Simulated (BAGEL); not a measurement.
# PBE0/def2-SVP (density fitting with qzvpp-jkfit) run of CH5ClSSi (SMILES C[SiH](S)Cl)

Aim: the energy change on altering one bond length of CH5ClSSi at PBE0/def2-SVP (density fitting with qzvpp-jkfit), from 2 runs. 

The calculation is run with BAGEL 1.2.2.

1 further run of the same task is left out (set aside as unsound or not needed). Runs told in other sessions of the task aren't counted.

### Step 1. The molecule

CH5ClSSi: 9 atoms, total charge 0, spin state singlet. As SMILES, `C[SiH](S)Cl`. Geometry: relaxed at PBE0-D4/def2-TZVP. This is one conformer, not always the lowest.

Bond lengths: C1–Si2 1.855 Å, Si2–S3 2.127 Å, Si2–Cl4 2.062 Å, C1–H5 1.092 Å, C1–H6 1.092 Å, C1–H7 1.092 Å, Si2–H8 1.480 Å, S3–H9 1.344 Å. Some angles: C1–Si2–S3 112.6°, C1–Si2–Cl4 107.8°, S3–Si2–Cl4 111.5°, C1–Si2–H8 113.1°, S3–Si2–H8 104.3°, Cl4–Si2–H8 107.4°, Si2–C1–H5 110.1°, Si2–C1–H6 110.6°, Si2–C1–H7 110.2°, Si2–S3–H9 94.4°.

### Step 2. A single-point energy at PBE0/def2-SVP (density fitting with qzvpp-jkfit)

Input file dft.json:

```json
{ "bagel" : [

{
  "title" : "molecule",
  "basis" : "svp",
  "df_basis" : "qzvpp-jkfit",
  "angstrom" : true,
  "geometry" : [
    { "atom" : "C", "xyz" : [      -0.274200,       1.016100,      -0.538000 ] },
    { "atom" : "Si", "xyz" : [       0.059000,      -0.772900,      -0.179600 ] },
    { "atom" : "S", "xyz" : [       1.538300,      -1.045300,       1.324800 ] },
    { "atom" : "Cl", "xyz" : [      -1.729000,      -1.652100,       0.352100 ] },
    { "atom" : "H", "xyz" : [       0.644700,       1.511900,      -0.858200 ] },
    { "atom" : "H", "xyz" : [      -0.651800,       1.523200,       0.352700 ] },
    { "atom" : "H", "xyz" : [      -1.023000,       1.110000,      -1.327900 ] },
    { "atom" : "H", "xyz" : [       0.585300,      -1.511200,      -1.349400 ] },
    { "atom" : "H", "xyz" : [       0.939300,      -0.226000,       2.206500 ] }
  ]
},

{ "title" : "ks", "xc_func" : "pbe0" },

{ "title" : "print", "file" : "orbitals.molden", "orbitals" : true }

]}
```

The run is started by

```console
BAGEL_NUM_THREADS=1 BAGEL dft.json > dft.out
```

Standard output:

```text
* using 1 threads per process

  ===============================================================
  ===============================================================

  *** Geometry ***

  { "atom" : "C", "xyz" : [     -0.518163,      1.920151,     -1.016673 ] },
  { "atom" : "Si", "xyz" : [      0.111494,     -1.460569,     -0.339395 ] },
  { "atom" : "S", "xyz" : [      2.906966,     -1.975331,      2.503509 ] },
  { "atom" : "Cl", "xyz" : [     -3.267336,     -3.122017,      0.665373 ] },
  { "atom" : "H", "xyz" : [      1.218306,      2.857077,     -1.621763 ] },
  { "atom" : "H", "xyz" : [     -1.231723,      2.878431,      0.666506 ] },
  { "atom" : "H", "xyz" : [     -1.933190,      2.097596,     -2.509367 ] },
  { "atom" : "H", "xyz" : [      1.106057,     -2.855754,     -2.549996 ] },
  { "atom" : "H", "xyz" : [      1.775020,     -0.427078,      4.169681 ] },

  Number of auxiliary basis functions:      549

  Since a DF basis is specified, we compute 2- and 3-index integrals:
    o Being stored without compression. Storage requirement is 0.038 GB

  Number of basis functions:       93
  Number of electrons      :       58

    * METHOD: MOLECULE                             0.27

  *** Kohn-Sham DFT ***

    * Removing 17087 points whose weight is below 1.00e-10
    * Grid points: 117067

  === Nuclear Repulsion ===
   273.6981612377

       - DIIS with orbital gradients will be used.

  === KS iteration (pbe0 / svp) ===
      0      -1154.28666199          0.08342674           0.45
      1      -1104.15296948          0.15910944           0.44
      2      -1105.05358717          0.12123932           0.43
      3      -1167.55139127          0.10181489           0.44
      4      -1187.31030008          0.03408606           0.44
      5      -1188.09328298          0.01195696           0.43
      6      -1188.17150448          0.00931857           0.44
      7      -1188.22331085          0.00417189           0.44
      8      -1188.23792573          0.00103823           0.44
      9      -1188.23873213          0.00032817           0.46
     10      -1188.23880741          0.00006819           0.45
     11      -1188.23881154          0.00001816           0.43
     12      -1188.23881179          0.00000833           0.45
     13      -1188.23881183          0.00000131           0.45
     14      -1188.23881183          0.00000031           0.44
     15      -1188.23881183          0.00000007           0.44
     16      -1188.23881183          0.00000002           0.44
     17      -1188.23881183          0.00000001           0.45
    * SCF iteration converged.

    * Permanent dipole moment:
           (   -0.038448,    -0.818160,     0.145190) a.u.

    * METHOD: KS                                   8.51

    * METHOD: PRINT                                0.02

  ===============================================================
```

Wall time 9 s (1 thread of Arm Neoverse V2, shared host); peak memory 0.54 GiB.

### Step 3. The distorted shape, same level

Input file dft.json:

```json
{ "bagel": [

{
  "title": "molecule",
  "basis": "svp",
  "df_basis": "qzvpp-jkfit",
  "angstrom": "true",
  "geometry": [
    { "atom": "C", "xyz": [      -0.006019,       1.147970,      -0.617749 ] },
    { "atom": "Si", "xyz": [       0.327181,      -0.641030,      -0.259349 ] },
    { "atom": "S", "xyz": [       1.806481,      -0.913430,       1.245051 ] },
    { "atom": "Cl", "xyz": [      -1.729000,      -1.652100,       0.352100 ] },
    { "atom": "H", "xyz": [       0.912881,       1.643770,      -0.937949 ] },
    { "atom": "H", "xyz": [      -0.383619,       1.655070,       0.272951 ] },
    { "atom": "H", "xyz": [      -0.754819,       1.241870,      -1.407649 ] },
    { "atom": "H", "xyz": [       0.853481,      -1.379330,      -1.429149 ] },
    { "atom": "H", "xyz": [       1.207481,      -0.094130,       2.126751 ] }
  ]
},

{
  "title": "ks",
  "xc_func": "pbe0"
},

{
  "title": "print",
  "file": "orbitals.molden",
  "orbitals": "true"
}

]}
```

The run is started by

```console
BAGEL_NUM_THREADS=1 BAGEL dft.json > dft.out
```

Standard output:

```text
* using 1 threads per process

  ===============================================================
  ===============================================================

  *** Geometry ***

  { "atom" : "C", "xyz" : [     -0.011374,      2.169349,     -1.167376 ] },
  { "atom" : "Si", "xyz" : [      0.618282,     -1.211371,     -0.490099 ] },
  { "atom" : "S", "xyz" : [      3.413754,     -1.726133,      2.352805 ] },
  { "atom" : "Cl", "xyz" : [     -3.267336,     -3.122017,      0.665373 ] },
  { "atom" : "H", "xyz" : [      1.725095,      3.106275,     -1.772467 ] },
  { "atom" : "H", "xyz" : [     -0.724935,      3.127629,      0.515803 ] },
  { "atom" : "H", "xyz" : [     -1.426401,      2.346794,     -2.660071 ] },
  { "atom" : "H", "xyz" : [      1.612845,     -2.606556,     -2.700700 ] },
  { "atom" : "H", "xyz" : [      2.281808,     -0.177880,      4.018977 ] },

  Number of auxiliary basis functions:      549

  Since a DF basis is specified, we compute 2- and 3-index integrals:
    o Being stored without compression. Storage requirement is 0.038 GB

  Number of basis functions:       93
  Number of electrons      :       58

    * METHOD: MOLECULE                             0.28

  *** Kohn-Sham DFT ***

    * Removing 16697 points whose weight is below 1.00e-10
    * Grid points: 117457

  === Nuclear Repulsion ===
   260.6652472278

       - DIIS with orbital gradients will be used.

  === KS iteration (pbe0 / svp) ===
      0      -1156.64998497          0.08658784           0.46
      1      -1106.03003886          0.15352801           0.43
      2      -1100.53481861          0.11327313           0.48
      3      -1165.35288680          0.10184802           0.46
      4      -1187.39063597          0.03424996           0.48
      5      -1187.97621177          0.01292062           0.45
      6      -1188.13766508          0.01140162           0.48
      7      -1188.18836459          0.00608124           0.45
      8      -1188.21943962          0.00127030           0.44
      9      -1188.22040044          0.00045625           0.45
     10      -1188.22055666          0.00009618           0.45
     11      -1188.22056285          0.00004268           0.45
     12      -1188.22056516          0.00001215           0.45
     13      -1188.22056529          0.00000321           0.44
     14      -1188.22056530          0.00000099           0.44
     15      -1188.22056530          0.00000034           0.44
     16      -1188.22056530          0.00000009           0.44
     17      -1188.22056530          0.00000002           0.45
     18      -1188.22056530          0.00000001           0.45
    * SCF iteration converged.

    * Permanent dipole moment:
           (   -0.580717,    -1.105991,     0.235777) a.u.

    * METHOD: KS                                   9.14

    * METHOD: PRINT                                0.02

  ===============================================================
```

Wall time 9.6 s (1 thread of Arm Neoverse V2, shared host); peak memory 0.54 GiB.

### Step 4. Results

Level: PBE0/def2-SVP (density fitting with qzvpp-jkfit).

| quantity | value |
| --- | --- |
| first shape: total energy | -1188.23881 Eh |
| first shape: dipole moment | 2.11 D |
| first shape: HOMO energy | -7.59 eV |
| first shape: LUMO energy | 0.70 eV |
| first shape: HOMO–LUMO gap | 8.29 eV |
| distorted shape: total energy | -1188.22057 Eh |
| distorted shape: dipole moment | 3.23 D |
| distorted shape: HOMO energy | -7.82 eV |
| distorted shape: LUMO energy | -0.72 eV |
| distorted shape: HOMO–LUMO gap | 7.10 eV |
| energy change with the Si2–Cl4 bond stretched from 2.062 to 2.372 Å | 0.497 eV |

In words: With the Si2–Cl4 bond stretched from 2.062 to 2.372 Å the energy rises by 0.50 eV (11.4 kcal/mol). The first shape isn't relaxed at this level, so the change isn't measured from a minimum.
